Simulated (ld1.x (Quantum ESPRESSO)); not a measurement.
**Pseudopotential generation for nitrogen: TM, PBE**

Aim: build the potential from the settings below, then test how well it stands in for the atom: other configurations, scattering, ghost states and the plane-wave cutoff that it needs.

Program: ld1.x (Quantum ESPRESSO) 7.5. Reference atom: PBE, scalar-relativistic, spherical and spin-unpolarised. All values are calculated.

### Step 1. The design

Typed settings, in words:

```
element                 : nitrogen (N, Z = 7)
type                    : norm-conserving Troullier–Martins (Kleinman–Bylander form)
frozen core             : [He]
valence charge          : 5
reference configuration : 2s2 2p0 (charge +3)
partial waves           : 2p (bound, empty): rc 1.60 bohr; 3d channel at 0.4 Ry: rc 1.45 bohr; 2s (bound): rc 0.90 bohr
local potential         : the s channel
core correction         : a·sin(br)/r model core inside 0.80 bohr
```

The nodes and maxima of the atom's own shells, from an earlier all-electron run, set the scale for the radii.

All-electron outer shells of the reference configuration (PBE, scalar-relativistic, ld1.x):

```tsv
shell	level (eV)	outermost node (bohr)	outermost maximum (bohr)
2s	-68.13	0.31	0.92
2p	-57.08	–	0.81
3d	-17.48	–	2.26
4f	-8.10	–	4.73
```

### Step 2. Generating the potential

The input, N.in:

```
 &input
   title='N', zed=7., rel=1, dft='PBE', iswitch=3,
   config='[He] 2s2 2p0 3d-2',
   nld=3, rlderiv=1.75, eminld=-7.0, emaxld=5.0, deld=0.02
 /
 &inputp
   pseudotype=2, tm=.true., lloc=0,
   nlcc=.true., rcore=0.80,
   file_pseudopw='N.UPF', file_wfcaegen='ae.wfc', file_wfcncgen='nc.wfc', file_beta='beta', file_chi='chi'
 /
3
2P  2  1   0.00   0.00  1.60  1.60  0.0
3D  3  2  -2.00   0.40  1.45  1.45  0.0
2S  1  0   2.00   0.00  0.90  0.90  0.0
 &test
   configts(1)='2s2 2p0'
 /
```

On the command line:

```bash
$ ld1.x < N.in > N.out
```

Output in N.out (without the banner and most projector matrices):

```text
     Program LD1 v.7.5
     --------------------------- All-electron run ----------------------------

     N
     scalar relativistic calculation

     atomic number is  7.00
     dft =PBE   lsd =0 sic =0 latt =0  beta=0.20 tr2=1.0E-14
     Exchange-correlation= PBE
                           (   1   4   3   4   0   0   0)
     mesh =1085 r(mesh) =  99.89202 a.u. xmin = -7.00 dx = 0.01250
     1 Ry =  13.60569312 eV, c = 137.03599908

     n l     nl                  e(Ry)          e(Ha)          e(eV)
     1 0     1S 1( 2.00)       -33.1358       -16.5679      -450.8351
     2 0     2S 1( 2.00)        -5.0071        -2.5035       -68.1249
     2 1     2P 1( 0.00)        -4.1952        -2.0976       -57.0789

     final scf error:  3.9E-15 reached in  19 iterations

     Etot =    -102.326325 Ry,     -51.163163 Ha,   -1392.220577 eV

     Ekin =     102.267877 Ry,      51.133939 Ha,    1391.425352 eV
     Encl =    -223.142584 Ry,    -111.571292 Ha,   -3036.009514 eV
     Eh   =      28.911159 Ry,      14.455580 Ha,     393.356362 eV
     Exc  =     -10.362778 Ry,      -5.181389 Ha,    -140.992776 eV

     normalization and overlap integrals

     s(1S/1S) =  1.000000  <r> =   0.2290  <r2> =    0.0708  r(max) =   0.1483
     s(2S/2S) =  1.000000  <r> =   1.1050  <r2> =    1.4353  r(max) =   0.9200
     s(2P/2P) =  1.000000  <r> =   1.0352  <r2> =    1.3090  r(max) =   0.8119

     ------------------------ End of All-electron run ------------------------

     --------------------- Generating NC pseudopotential ---------------------

      Generating local pot.: lloc=0, matching radius rcloc =   0.9000

      Computing core charge for nlcc:

       r > 0.80 : true rho core
       r < 0.80 : rho core = a sin(br)/r    a=   0.19  b=   3.51

      Integrated core pseudo-charge :   0.05

      Wfc   2P  rcut= 1.615  Using Troullier-Martins method

      Wfc   3D  rcut= 1.461  Using Troullier-Martins method

     ------------------- End of pseudopotential generation -------------------

     [... the all-electron block is printed once more ...]


     Computing logarithmic derivative in   1.75130
     Computing logarithmic derivative in   1.75130
     Computing the partial wave expansion
       no projector for channel:   0
     R is outside the sphere for l=    1 j= 0.00
     R is outside the sphere for l=    2 j= 0.00

     ---------------------- Testing the pseudopotential ----------------------

     N
     scalar relativistic calculation

     atomic number is  7.00   valence charge is  5.00
     dft =PBE   lsd =0 sic =0 latt =0  beta=0.20 tr2=1.0E-14
     mesh =1085 r(mesh) =  99.89202 xmin = -7.00 dx = 0.01250

     n l     nl             e AE (Ry)        e PS (Ry)    De AE-PS (Ry)
     1 0     2S   1( 2.00)       -5.00709       -5.00713        0.00004
     2 1     2P   1( 0.00)       -4.19522       -4.19523        0.00000

     eps = 2.3E-15  iter =  9

     Etot =    -102.326325 Ry,     -51.163163 Ha,   -1392.220577 eV
     Etotps =   -12.829712 Ry,      -6.414856 Ha,    -174.557130 eV

     Ekin =       3.556140 Ry,       1.778070 Ha,      48.383746 eV
     Encl =     -17.867279 Ry,      -8.933639 Ha,    -243.096711 eV
     Ehrt =       3.251844 Ry,       1.625922 Ha,      44.243591 eV
     Ecxc =      -1.770417 Ry,      -0.885209 Ha,     -24.087757 eV
     (Ecc =      -0.029216 Ry,      -0.014608 Ha,      -0.397498 eV)

     ---------------------- End of pseudopotential test ----------------------
```

It took 1.4 s on 1 thread of Neoverse-V1, shared host. (Generation and the later configuration tests together.)

All-electron and pseudo partial waves u(r) = r·R(r), from the program's wave files:

```csv
r (bohr),2s AE,2s PS,2p AE,2p PS
0.080,-0.4309,0.0717,0.0701,0.0280
0.160,-0.4271,0.1477,0.2168,0.1086
0.240,-0.2356,0.2328,0.3826,0.2322
0.320,0.0183,0.3308,0.5389,0.3842
0.400,0.2718,0.4440,0.6729,0.5469
0.480,0.4951,0.5699,0.7792,0.7021
0.560,0.6767,0.6997,0.8581,0.8342
0.640,0.8155,0.8188,0.9129,0.9325
0.720,0.9127,0.9122,0.9447,0.9925
0.800,0.9723,0.9721,0.9560,1.0158
0.880,0.9996,0.9996,0.9497,1.0081
0.960,1.0006,1.0006,0.9292,0.9775
1.040,0.9809,0.9809,0.8975,0.9322
1.120,0.9455,0.9455,0.8575,0.8790
1.200,0.8991,0.8991,0.8117,0.8231
1.280,0.8453,0.8453,0.7623,0.7672
1.360,0.7872,0.7872,0.7111,0.7126
1.440,0.7272,0.7272,0.6594,0.6597
1.520,0.6672,0.6672,0.6084,0.6084
1.600,0.6086,0.6086,0.5588,0.5588
1.680,0.5522,0.5522,0.5112,0.5112
1.760,0.4988,0.4988,0.4660,0.4660
1.840,0.4488,0.4488,0.4235,0.4235
1.920,0.4023,0.4023,0.3836,0.3836
2.000,0.3594,0.3594,0.3466,0.3466
2.080,0.3201,0.3201,0.3124,0.3124
```

### Step 3. Configuration tests

The input, N.test.in:

```
 &input
   title='N', zed=7., rel=1, dft='PBE', iswitch=2,
   config='[He] 2s2 2p0 3d-2'
 /
 &test
   file_pseudo='N.UPF', nconf=8,
   configts(1)='2s2 2p0',
   configts(2)='2s2 2p3',
   configts(3)='2s2 2p2',
   configts(4)='2s2 2p1',
   configts(5)='2s1 2p3',
   configts(6)='2s2 2p3.3',
   configts(7)='2s2 2p2.5',
   configts(8)='2s1 2p4'
 /
```

On the command line:

```bash
$ ld1.x < N.test.in > N.test.out
```

N.test.out, the pseudopotential blocks:

```text
     ---------------------- Testing the pseudopotential ----------------------

     N
     scalar relativistic calculation

     atomic number is  7.00   valence charge is  5.00
     dft =PBE   lsd =0 sic =0 latt =0  beta=0.20 tr2=1.0E-14
     mesh =1085 r(mesh) =  99.89202 xmin = -7.00 dx = 0.01250

     n l     nl             e AE (Ry)        e PS (Ry)    De AE-PS (Ry)
     1 0     2S   1( 2.00)       -5.00709       -5.00713        0.00004
     2 1     2P   1( 0.00)       -4.19522       -4.19523        0.00000

     eps = 2.3E-15  iter =  9

     Etot =    -102.326325 Ry,     -51.163163 Ha,   -1392.220578 eV
     Etotps =   -12.829712 Ry,      -6.414856 Ha,    -174.557130 eV

     Ekin =       3.556140 Ry,       1.778070 Ha,      48.383746 eV
     Encl =     -17.867279 Ry,      -8.933639 Ha,    -243.096711 eV
     Ehrt =       3.251844 Ry,       1.625922 Ha,      44.243591 eV
     Ecxc =      -1.770417 Ry,      -0.885209 Ha,     -24.087757 eV
     (Ecc =      -0.029216 Ry,      -0.014608 Ha,      -0.397498 eV)

     ---------------------- End of pseudopotential test ----------------------

     ---------------------- Testing the pseudopotential ----------------------

     N
     [...]
     n l     nl             e AE (Ry)        e PS (Ry)    De AE-PS (Ry)
     1 0     2S   1( 2.00)       -1.36581       -1.35530       -0.01052  !
     2 1     2P   1( 3.00)       -0.52111       -0.52884        0.00773  !

     eps = 1.2E-16  iter = 12

     Etot =    -108.906480 Ry,     -54.453240 Ha,   -1481.748142 eV
     Etotps =   -19.467948 Ry,      -9.733974 Ha,    -264.874923 eV
     dEtot_ae =      -6.580155 Ry
     dEtot_ps =      -6.638235 Ry,   Delta E=       0.058081 Ry

     [...]
     ---------------------- End of pseudopotential test ----------------------

     ---------------------- Testing the pseudopotential ----------------------

     N
     [...]
     n l     nl             e AE (Ry)        e PS (Ry)    De AE-PS (Ry)
     1 0     2S   1( 2.00)       -2.38592       -2.38715        0.00122
     2 1     2P   1( 2.00)       -1.52057       -1.54221        0.02163  !

     eps = 1.1E-15  iter = 12

     Etot =    -107.907526 Ry,     -53.953763 Ha,   -1468.156687 eV
     Etotps =   -18.454173 Ry,      -9.227087 Ha,    -251.081817 eV
     dEtot_ae =      -5.581201 Ry
     dEtot_ps =      -5.624461 Ry,   Delta E=       0.043260 Ry

     [...]
     ---------------------- End of pseudopotential test ----------------------

     ---------------------- Testing the pseudopotential ----------------------

     N
     [...]
     n l     nl             e AE (Ry)        e PS (Ry)    De AE-PS (Ry)
     1 0     2S   1( 2.00)       -3.61318       -3.62255        0.00938  !
     2 1     2P   1( 1.00)       -2.75706       -2.78381        0.02675  !

     eps = 7.6E-16  iter =  9

     Etot =    -105.786813 Ry,     -52.893407 Ha,   -1439.302915 eV
     Etotps =   -16.307726 Ry,      -8.153863 Ha,    -221.877917 eV
     dEtot_ae =      -3.460488 Ry
     dEtot_ps =      -3.478014 Ry,   Delta E=       0.017526 Ry

     [...]
     ---------------------- End of pseudopotential test ----------------------

     ---------------------- Testing the pseudopotential ----------------------

     N
     [...]
     n l     nl             e AE (Ry)        e PS (Ry)    De AE-PS (Ry)
     1 0     2S   1( 1.00)       -2.39419       -2.39214       -0.00205
     2 1     2P   1( 3.00)       -1.52782       -1.54817        0.02035  !

     eps = 2.7E-15  iter = 12

     Etot =    -107.041641 Ry,     -53.520820 Ha,   -1456.375713 eV
     Etotps =   -17.609748 Ry,      -8.804874 Ha,    -239.592829 eV
     dEtot_ae =      -4.715315 Ry
     dEtot_ps =      -4.780036 Ry,   Delta E=       0.064720 Ry

     [...]
     ---------------------- End of pseudopotential test ----------------------

     ---------------------- Testing the pseudopotential ----------------------

     N
     [...]
     n l     nl             e AE (Ry)        e PS (Ry)    De AE-PS (Ry)
     1 0     2S   1( 2.00)       -1.11160       -1.09799       -0.01361  !
     2 1     2P   1( 3.30)       -0.27726       -0.28115        0.00389

     eps = 5.0E-16  iter = 12

     Etot =    -109.025475 Ry,     -54.512738 Ha,   -1483.367158 eV
     Etotps =   -19.588681 Ry,      -9.794341 Ha,    -266.517587 eV
     dEtot_ae =      -6.699150 Ry
     dEtot_ps =      -6.758969 Ry,   Delta E=       0.059819 Ry

     [...]
     ---------------------- End of pseudopotential test ----------------------

     ---------------------- Testing the pseudopotential ----------------------

     N
     [...]
     n l     nl             e AE (Ry)        e PS (Ry)    De AE-PS (Ry)
     1 0     2S   1( 2.00)       -1.84634       -1.84161       -0.00473
     2 1     2P   1( 2.50)       -0.98810       -1.00293        0.01483  !

     eps = 1.2E-15  iter = 12

     Etot =    -108.532115 Ry,     -54.266058 Ha,   -1476.654655 eV
     Etotps =   -19.087944 Ry,      -9.543972 Ha,    -259.704713 eV
     dEtot_ae =      -6.205790 Ry
     dEtot_ps =      -6.258232 Ry,   Delta E=       0.052442 Ry

     [...]
     ---------------------- End of pseudopotential test ----------------------

     ---------------------- Testing the pseudopotential ----------------------

     N
     [...]
     n l     nl             e AE (Ry)        e PS (Ry)    De AE-PS (Ry)
     1 0     2S   1( 1.00)       -1.39869       -1.38393       -0.01475  !
     2 1     2P   1( 4.00)       -0.55190       -0.55698        0.00507  !

     eps = 7.9E-16  iter = 12

     Etot =    -108.060693 Ry,     -54.030347 Ha,   -1470.240630 eV
     Etotps =   -18.641234 Ry,      -9.320617 Ha,    -253.626914 eV
     dEtot_ae =      -5.734368 Ry
     dEtot_ps =      -5.811522 Ry,   Delta E=       0.077154 Ry

     [...]
     ---------------------- End of pseudopotential test ----------------------
```

Energies count from the reference configuration 2s2 2p0; the error is all-electron less pseudo. The frozen-core shift comes from a second all-electron run, not shown, with the core orbitals held at their reference shape; it is that run's ΔE less the relaxed one.

| valence configuration | charge | ΔE all-electron (eV) | error AE − PS (meV) | frozen-core shift (meV) |
| --- | --- | --- | --- | --- |
| 2s2 2p3 | 0 | -89.528 | +790 | +9.7 |
| 2s2 2p2 | +1 | -75.936 | +589 | +7.7 |
| 2s2 2p1 | +2 | -47.082 | +238 | +3.3 |
| 2s1 2p3 | +1 | -64.155 | +881 | +6.9 |
| 2s2 2p3.3 | -0.3 | -91.147 | +814 | +9.8 |
| 2s2 2p2.5 | +0.5 | -84.434 | +714 | +9.0 |
| 2s1 2p4 | 0 | -78.020 | +1050 | +8.4 |

### Step 4. Logarithmic derivatives

Taken from the files of the generation run. The phase is arctan(r·u′/u) with u = r·R, unwrapped, with energies in Ry. A pole is an energy at which the radial function vanishes at the test radius. The pseudo phase is shifted by a multiple of π to meet the all-electron one at the reference energy. Levels narrower than the energy grid can be missing from the poles. The last column is the largest difference on the grid between −1 and +1 Ry.

| channel | radius (bohr) | reference (Ry) | poles AE | poles PS | window around the reference with phases within 0.05 rad (Ry) | largest difference near zero (rad) |
| --- | --- | --- | --- | --- | --- | --- |
| s | 1.75 | -5.01 | -4.06 | -4.07 | below 1.0 | 0.036 |
| p | 1.75 | -4.20 | -3.46 | -3.45 | below -0.2 | 0.182 |
| d | 1.75 | 0.40 | 3.27 | 3.28 | the whole range | 0.000 |

Phases (rad) along the scan:

```csv
E (Ry),p AE,p PS,d AE,d PS
-7.00,1.238,1.239,1.321,1.321
-6.48,1.195,1.196,1.307,1.307
-5.96,1.126,1.127,1.292,1.292
-5.44,0.989,0.992,1.274,1.274
-4.92,0.590,0.594,1.252,1.252
-4.40,-0.733,-0.732,1.224,1.224
-3.88,-1.401,-1.400,1.189,1.189
-3.36,-1.597,-1.595,1.143,1.143
-2.84,-1.696,-1.693,1.079,1.079
-2.32,-1.768,-1.762,0.983,0.983
-1.80,-1.832,-1.822,0.829,0.829
-1.28,-1.901,-1.885,0.556,0.556
-0.76,-1.986,-1.960,0.069,0.069
-0.24,-2.105,-2.059,-0.540,-0.540
0.28,-2.293,-2.205,-0.965,-0.965
0.80,-2.623,-2.441,-1.200,-1.200
1.32,-3.164,-2.837,-1.337,-1.337
1.84,-3.731,-3.382,-1.427,-1.426
2.36,-4.090,-3.846,-1.490,-1.490
2.88,-4.291,-4.130,-1.540,-1.539
3.40,-4.413,-4.299,-1.580,-1.580
3.92,-4.493,-4.405,-1.616,-1.615
4.44,-4.551,-4.479,-1.650,-1.649
4.96,-4.594,-4.532,-1.683,-1.682
```

### Step 5. Plane-wave convergence, by spherical Bessel functions

This step uses the generator's waves and projectors in a separate script. Basis: spherical Bessel functions vanishing at 20 bohr, q² up to the cutoff; potential fixed at the reference.

All-electron valence levels (Ry): 2p -4.1952, 2s -5.0071. The lowest levels of each channel (Ry) by cutoff; the last column sums, over occupied levels, occupation times the distance from the level at 400 Ry. A positive value at high cutoff is not a bound level.

```
cutoff (Ry)     p #1     d #1     s #1     f #1  Σ f·Δε (mRy)
          8  -2.9903  -1.2292  -4.7628  -0.5943         488.7
         15  -3.5907  -1.2653  -4.7793  -0.5954         455.7
         21  -3.8488  -1.2771  -4.8458  -0.5955         322.7
         35  -4.1506  -1.2833  -4.9564  -0.5956         101.5
         45  -4.1884  -1.2842  -4.9894  -0.5956          35.4
         60  -4.1947  -1.2844  -5.0022  -0.5956           9.8
         80  -4.1949  -1.2844  -5.0029  -0.5956           8.5
        110  -4.1952  -1.2844  -5.0047  -0.5956           4.8
        140  -4.1952  -1.2844  -5.0066  -0.5956           1.1
        160  -4.1952  -1.2844  -5.0069  -0.5956           0.4
        200  -4.1952  -1.2844  -5.0070  -0.5956           0.2
        400  -4.1952  -1.2844  -5.0071  -0.5956           0.0
```

The sum stays within 10 mRy from 60 Ry and within 1 mRy from 160 Ry. The sum leaves out empty levels, which can need more. Ghost test: no level below the all-electron spectrum of its channel (p, d, s, f tested).

### Step 6. Results

```
                                                quantity                   value
               cutoffs for 10 and 1 mRy, occupied levels        60 Ry and 160 Ry
                                            bound ghosts              none found
                            largest test error (AE − PS)  +1050 meV, for 2s1 2p4
largest phase difference near zero energy, channels read               0.182 rad
```

**Reading.** The worst unpolarised test, 2s1 2p4, is off by 1050 meV on 78.0 eV; by total energies transferability rates as poor. Freezing the core alone would shift it much less, so the error comes from the pseudisation. It counts as of middling hardness, with 60 Ry needed at the looser tolerance. The tighter tolerance needs 160 Ry, and converged work needs a cutoff nearer that. No bound ghost shows below the valence levels. Near zero energy the largest phase difference among the channels read is 0.18 rad, in the p channel. These are tests on the free atom; a crystal test is still owed.
